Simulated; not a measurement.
# CaScC6N6: the cost of one run

Method: DFT PBE, scalar-relativistic, plane waves, PAW.

## 1. The structure to begin with

The structure is cubic, space group Fm-3m (No. 225). The conventional cell has a = 11.903 Å, b = 11.903 Å, c = 11.903 Å, α = 90.00°, β = 90.00°, γ = 90.00°. Ca (site symmetry m-3m) has 6 C at 2.59 Å in its first shell of neighbours. Around Sc (site symmetry m-3m) lie 6 N at 2.19 Å. C (site symmetry 4mm) has 1 N at 1.17 Å in its first shell of neighbours. N (site symmetry 4mm) is surrounded by 1 C at 1.17 Å.

Coordinates:

```cif
data_structure
_symmetry_space_group_name_H-M 'P 1'
_symmetry_Int_Tables_number 1
_cell_length_a 8.4169
_cell_length_b 8.4169
_cell_length_c 8.4169
_cell_angle_alpha 60.000
_cell_angle_beta 60.000
_cell_angle_gamma 60.000
_cell_volume 421.63
loop_
_atom_site_label
_atom_site_type_symbol
_atom_site_fract_x
_atom_site_fract_y
_atom_site_fract_z
_atom_site_occupancy
Ca1 Ca 0.00000 0.00000 0.00000 1
Sc1 Sc 0.50000 0.50000 0.50000 1
C1 C 0.78266 0.21734 0.21734 1
C2 C 0.21734 0.78266 0.21734 1
C3 C 0.21734 0.21734 0.78266 1
C4 C 0.21734 0.78266 0.78266 1
C5 C 0.78266 0.21734 0.78266 1
C6 C 0.78266 0.78266 0.21734 1
N1 N 0.68427 0.31573 0.31573 1
N2 N 0.31573 0.68427 0.31573 1
N3 N 0.31573 0.31573 0.68427 1
N4 N 0.31573 0.68427 0.68427 1
N5 N 0.68427 0.31573 0.68427 1
N6 N 0.68427 0.68427 0.31573 1
```

It is the end of an earlier relaxation with the same method, from a generated guess; it is a trial structure. At a tolerance of 0.05 Å it has space group Fm-3m (No. 225); it has 30.12 Å³/atom, an uncorrected energy of +0.17 eV/atom over the elements.

## 2. Bands, states and charges

Input file input.yaml:

```yaml
crystal:
  lattice:
    - [0.0, 5.9516150882, 5.9516150882]
    - [5.9516150882, 0.0, 5.9516150882]
    - [5.9516150882, 5.9516150882, 0.0]
  atoms:
    - { symbol: Ca, position: [0.0, 0.0, 0.0] }
    - { symbol: Sc, position: [0.5, 0.5, 0.5] }
    - { symbol: C, position: [0.7826646587, 0.2173353413, 0.2173353413] }
    - { symbol: C, position: [0.2173353413, 0.7826646587, 0.2173353413] }
    - { symbol: C, position: [0.2173353413, 0.2173353413, 0.7826646587] }
    - { symbol: C, position: [0.2173353413, 0.7826646587, 0.7826646587] }
    - { symbol: C, position: [0.7826646587, 0.2173353413, 0.7826646587] }
    - { symbol: C, position: [0.7826646587, 0.7826646587, 0.2173353413] }
    - { symbol: "N", position: [0.6842721701, 0.3157278299, 0.3157278299] }
    - { symbol: "N", position: [0.3157278299, 0.6842721701, 0.3157278299] }
    - { symbol: "N", position: [0.3157278299, 0.3157278299, 0.6842721701] }
    - { symbol: "N", position: [0.3157278299, 0.6842721701, 0.6842721701] }
    - { symbol: "N", position: [0.6842721701, 0.3157278299, 0.6842721701] }
    - { symbol: "N", position: [0.6842721701, 0.6842721701, 0.3157278299] }
basis:
  ecutwfc: 420
kpoints:
  mp_grid: { grid: [6, 6, 6] }
  band_path:
    path:
      - [[0.0, 0.0, 0.0], [0.5, 0.0, 0.5], [0.625, 0.25, 0.625]]
      - [[0.375, 0.375, 0.75], [0.0, 0.0, 0.0], [0.5, 0.5, 0.5], [0.5, 0.25, 0.75], [0.5, 0.0, 0.5]]
    npoints: 10
hamiltonian:
  xc: pbe
scf:
  occupations: { method: gaussian, width: 0.1 }
  n_extra_bands: 35
output:
  forces: true
  stress: true
  eigenvalues: true
  populations: true
  dos: { projected: true, de: 0.02, nscf_kmesh: { grid: [8, 8, 8] } }
  bader: false
  write_density: true
  write_potential: true
  elf: true
  volumetric_format: npy
```

Launch:

```sh
> dft run input.yaml --threads 1 --pin off --max-ram 2560MiB --backend cpu --events-out ev --progress --plain --runs-dir out
```

Q: Estimate wall time and peak memory on 1 thread of Intel Xeon Platinum 8259CL at 2.50GHz (Skylake/Cascade Lake), shared host.

About 1.8 min, with a peak of 1.3 GiB.
